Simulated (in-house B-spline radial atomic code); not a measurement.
**Bh⁹⁷⁺: excited configurations in jj coupling**

Wanted: excitation energies of Bh⁹⁷⁺ as differences of total energies (ΔSCF).

The numbers are computed with in-house B-spline radial atomic code version 1 (Dirac-Hartree-Fock, average of configuration, Fermi nucleus, basis-set limit), except any that are marked as measured or tabulated.

## Step 1: The system

```
element       : bohrium (Z = 107)
charge        : +97
electrons     : 10
configuration : 1s2 2s2 2p6
Hamiltonian   : Dirac-Coulomb
nucleus       : Fermi, rms radius 5.973 fm
```

Input settings:

```ini
Z = 107
electrons = 10.0
configuration = 1s2 2s2 2p6
hamiltonian = dirac
method = hf
spin_polarised = False
nucleus = fermi
rms_radius = 5.973322202599964
mass_number = 270
atomic_mass = 270.133366
speed_of_light = 137.035999084
```

From the earlier run of the reference: total energy -26209.530897 hartree. Levels, eight at most:

| orbital | occupation | energy (eV) | <r> (bohr) |
| --- | --- | --- | --- |
| 1s1/2 | 2 | -181732.1 | 0.01068 |
| 2s1/2 | 2 | -44801.6 | 0.04339 |
| 2p1/2 | 2 | -43949.1 | 0.03412 |
| 2p3/2 | 4 | -35296.1 | 0.04613 |

## Step 2: Run with 1s2 2s2 2p-1 2p+4 5d-1

In configurations, a minus sign after the shell means j = l − 1/2 and a plus sign j = l + 1/2; the count of electrons follows.

The settings differ from step 1 so:

```diff
@@ -2,3 +2,3 @@
 electrons = 10.0
-configuration = 1s2 2s2 2p6
+configuration = 1s2 2s2 2p-1 2p+4 5d-1
 hamiltonian = dirac
```

Main fields of the result record, rounded:

```text
{
  "status": "converged",
  "scf [iteration, energy, orbital gradient]": [
    [1, -24767.9018458, 11.8],
    [2, -24795.4329512, 0.241],
    [3, -24795.4416599, 0.118],
    [4, -24795.4437494, 0.0577],
    [5, -24795.4444086, 0.00119],
    [6, -24795.4444089, 1.09e-06],
    [7, -24795.4444089, 9.29e-09]
  ],
  "energy [hartree]": {"total": -24795.4444089, "kinetic": 36490.5334165, "nuclear": -62235.6146872, "coulomb": 1145.08898619, "exact_exchange": -195.45212441},
  "breit [hartree]": {"gaunt": 44.18545, "retardation": -3.528411, "frequency_dependence": -1.68828},
  "qed [hartree]": {"self_energy": 62.61868, "uehling": -20.61303, "wichmann_kroll": 1.260587},
  "recoil [hartree]": 0.03741771,
  "total_with_corrections [hartree]": -24713.1719965,
  "orbitals [hartree, bohr; first row names the columns]": [
    ["name", "occ", "eps", "<r>"],
    ["1s1/2", 2.0, -6711.3852, 0.010674],
    ["2s1/2", 2.0, -1663.574, 0.043218],
    ["2p1/2", 1.0, -1637.76, 0.033912],
    ["2p3/2", 4.0, -1314.3456, 0.045854],
    ["5d3/2", 1.0, -200.74676, 0.33367]
  ],
  "sum_r [bohr^k]": {"-1": 582.1597, "1": 0.6587794, "2": 0.1435841},
  "energy_minus_base [hartree]": 1414.08649,
  "energy_minus_base_with_corrections [hartree]": 1407.12973
}
```

It took 0.16 s on 1 thread, shared host.

energy_minus_base is the energy less that of the reference run.

## Step 3: Run with 1s2 2s1 2p6 3s1

The settings differ from step 2 so:

```diff
@@ -2,3 +2,3 @@
 electrons = 10.0
-configuration = 1s2 2s2 2p-1 2p+4 5d-1
+configuration = 1s2 2s1 2p6 3s1
 hamiltonian = dirac
```

Results of the run:

```text
{
  "status": "converged",
  "scf [iteration, energy, orbital gradient]": [
    [1, -25206.2255282, 284.0],
    [2, -24662.2034384, 92.9],
    [3, -25213.5855596, 14.4],
    [4, -25231.0909784, 8.79],
    [5, -25235.4044925, 3.01],
    [6, -25236.3902254, 2.16],
    [7, -25236.538453, 0.312],
    [8, -25236.5414047, 0.132],
    [9, -25236.5414676, 0.00593],
    [10, -25236.5414692, 0.0037],
    [11, -25236.5414693, 0.001],
    [12, -25236.5414693, 0.000326],
    [13, -25236.5414693, 9.3e-05],
    [14, -25236.5414693, 2.31e-05],
    [15, -25236.5414693, 3.66e-06],
    [16, -25236.5414693, 5.25e-08]
  ],
  "energy [hartree]": {"total": -25236.5414693, "kinetic": 37267.8830566, "nuclear": -63552.8912702, "coulomb": 1244.52451832, "exact_exchange": -196.057773977},
  "breit [hartree]": {"gaunt": 47.94258, "retardation": -3.805186, "frequency_dependence": -1.649038},
  "qed [hartree]": {"self_energy": 60.19037, "uehling": -19.84511, "wichmann_kroll": 1.223553},
  "recoil [hartree]": 0.03342891,
  "total_with_corrections [hartree]": -25152.4508715,
  "orbitals [hartree, bohr; first row names the columns]": [
    ["name", "occ", "eps", "<r>"],
    ["1s1/2", 2.0, -6694.2928, 0.010685],
    ["2s1/2", 1.0, -1553.1099, 0.040712],
    ["2p1/2", 2.0, -1625.0847, 0.034003],
    ["2p3/2", 4.0, -1304.6268, 0.045975],
    ["3s1/2", 1.0, -777.70247, 0.11005]
  ],
  "sum_r [bohr^k]": {"-1": 594.4465, "1": 0.424042, "2": 0.02927837},
  "energy_minus_base [hartree]": 972.989428,
  "energy_minus_base_with_corrections [hartree]": 967.850855
}
```

It took 0.25 s on 1 thread, shared host.

## Step 4: Configuration 1s2 2s2 2p-2 2p+3 4s1

The settings differ from step 3 so:

```diff
@@ -2,3 +2,3 @@
 electrons = 10.0
-configuration = 1s2 2s1 2p6 3s1
+configuration = 1s2 2s2 2p-2 2p+3 4s1
 hamiltonian = dirac
```

Results of the run:

```text
{
  "status": "converged",
  "scf [iteration, energy, orbital gradient]": [
    [1, -25243.3897895, 16.7],
    [2, -25272.3608285, 0.308],
    [3, -25272.3718106, 0.151],
    [4, -25272.3744371, 0.0738],
    [5, -25272.3752623, 0.00184],
    [6, -25272.3752627, 8.49e-06],
    [7, -25272.3752627, 1.66e-08]
  ],
  "energy [hartree]": {"total": -25272.3752627, "kinetic": 38159.6734831, "nuclear": -64444.0465257, "coulomb": 1215.5731404, "exact_exchange": -203.575360492},
  "breit [hartree]": {"gaunt": 47.71994, "retardation": -3.528054, "frequency_dependence": -1.154192},
  "qed [hartree]": {"self_energy": 63.53704, "uehling": -21.16158, "wichmann_kroll": 1.297978},
  "recoil [hartree]": 0.03539169,
  "total_with_corrections [hartree]": -25185.6287361,
  "orbitals [hartree, bohr; first row names the columns]": [
    ["name", "occ", "eps", "<r>"],
    ["1s1/2", 2.0, -6697.1958, 0.010681],
    ["2s1/2", 2.0, -1658.3432, 0.043277],
    ["2p1/2", 2.0, -1629.9363, 0.034008],
    ["2p3/2", 3.0, -1309.8635, 0.045942],
    ["4s1/2", 1.0, -359.83649, 0.20251]
  ],
  "sum_r [bohr^k]": {"-1": 602.8112, "1": 0.5162656, "2": 0.06218749},
  "energy_minus_base [hartree]": 937.155634,
  "energy_minus_base_with_corrections [hartree]": 934.67299
}
```

It took 0.13 s on 1 thread, shared host.

## Step 5: Configuration 1s2 2s2 2p-2 2p+3 5p-1

The settings differ from step 4 so:

```diff
@@ -2,3 +2,3 @@
 electrons = 10.0
-configuration = 1s2 2s2 2p-2 2p+3 4s1
+configuration = 1s2 2s2 2p-2 2p+3 5p-1
 hamiltonian = dirac
```

Results of the run:

```text
{
  "status": "converged",
  "scf [iteration, energy, orbital gradient]": [
    [1, -25104.3652409, 16.8],
    [2, -25133.4007578, 0.304],
    [3, -25133.4116051, 0.148],
    [4, -25133.4141988, 0.0722],
    [5, -25133.4150135, 0.00189],
    [6, -25133.4150139, 5.15e-06],
    [7, -25133.4150139, 1.51e-08]
  ],
  "energy [hartree]": {"total": -25133.4150139, "kinetic": 37948.0197323, "nuclear": -64074.6734079, "coulomb": 1196.12250745, "exact_exchange": -202.883845772},
  "breit [hartree]": {"gaunt": 47.64365, "retardation": -3.508373, "frequency_dependence": -1.149376},
  "qed [hartree]": {"self_energy": 63.09998, "uehling": -21.01293, "wichmann_kroll": 1.290118},
  "recoil [hartree]": 0.03484308,
  "total_with_corrections [hartree]": -25047.017102,
  "orbitals [hartree, bohr; first row names the columns]": [
    ["name", "occ", "eps", "<r>"],
    ["1s1/2", 2.0, -6699.4654, 0.010681],
    ["2s1/2", 2.0, -1660.2574, 0.043277],
    ["2p1/2", 2.0, -1632.1336, 0.034001],
    ["2p3/2", 3.0, -1311.8626, 0.045935],
    ["5p1/2", 1.0, -220.87573, 0.32076]
  ],
  "sum_r [bohr^k]": {"-1": 599.3547, "1": 0.6344809, "2": 0.1322235},
  "energy_minus_base [hartree]": 1076.11588,
  "energy_minus_base_with_corrections [hartree]": 1073.28462
}
```

Run time: 0.13 s. Hardware: 1 thread, shared host.

## Step 6: Run with 1s2 2s1 2p6 4f+1

The settings differ from step 5 so:

```diff
@@ -2,3 +2,3 @@
 electrons = 10.0
-configuration = 1s2 2s2 2p-2 2p+3 5p-1
+configuration = 1s2 2s1 2p6 4f+1
 hamiltonian = dirac
```

Results of the run:

```text
{
  "status": "converged",
  "scf [iteration, energy, orbital gradient]": [
    [1, -24835.6300989, 16.9],
    [2, -24865.9669389, 0.487],
    [3, -24865.9787679, 0.238],
    [4, -24865.9815939, 0.116],
    [5, -24865.9824804, 0.00252],
    [6, -24865.9824809, 7.71e-06],
    [7, -24865.9824809, 1.55e-08]
  ],
  "energy [hartree]": {"total": -24865.9824809, "kinetic": 36547.9914076, "nuclear": -62418.0302138, "coulomb": 1197.88489131, "exact_exchange": -193.828565955},
  "breit [hartree]": {"gaunt": 46.97428, "retardation": -3.67966, "frequency_dependence": -1.664459},
  "qed [hartree]": {"self_energy": 58.92738, "uehling": -19.4082, "wichmann_kroll": 1.19904},
  "recoil [hartree]": 0.0328531,
  "total_with_corrections [hartree]": -24783.6012449,
  "orbitals [hartree, bohr; first row names the columns]": [
    ["name", "occ", "eps", "<r>"],
    ["1s1/2", 2.0, -6700.9983, 0.010683],
    ["2s1/2", 1.0, -1661.112, 0.043237],
    ["2p1/2", 2.0, -1630.0961, 0.033973],
    ["2p3/2", 4.0, -1308.9727, 0.045928],
    ["4f7/2", 1.0, -302.73443, 0.18082]
  ],
  "sum_r [bohr^k]": {"-1": 583.8282, "1": 0.4970841, "2": 0.05226716},
  "energy_minus_base [hartree]": 1343.54842,
  "energy_minus_base_with_corrections [hartree]": 1336.70048
}
```

It took 0.15 s on 1 thread, shared host.

## Step 7: The excitation energies

| net move | configuration | energy above the reference (eV) | with Breit, QED, recoil (eV) | largest <r> (bohr) |
| --- | --- | --- | --- | --- |
| 2p3/2 → 4s | 1s2 2s2 2p-2 2p+3 4s1 | 25501.3 | 25433.7 | 0.203 |
| 2s → 3s | 1s2 2s1 2p6 3s1 | 26476.4 | 26336.6 | 0.110 |
| 2p3/2 → 5p1/2 | 1s2 2s2 2p-2 2p+3 5p-1 | 29282.6 | 29205.6 | 0.321 |
| 2s → 4f7/2 | 1s2 2s1 2p6 4f+1 | 36559.8 | 36373.5 | 0.181 |
| 2p1/2 → 5d3/2 | 1s2 2s2 2p-1 2p+4 5d-1 | 38479.3 | 38290.0 | 0.334 |

**Reading.** The lowest of them is 2p3/2 → 4s at 25501.3 eV and the highest 2p1/2 → 5d3/2 at 38479.3 eV. Koopmans' estimate of the ionisation threshold is 35296.1 eV; 2 configurations exceed it by over 2 % and could autoionise. Two partly filled shells share a symmetry and can mix in the average, which may lower the energy, for: 2s → 3s. These are averages over configurations, without correlation, not spectroscopic levels.
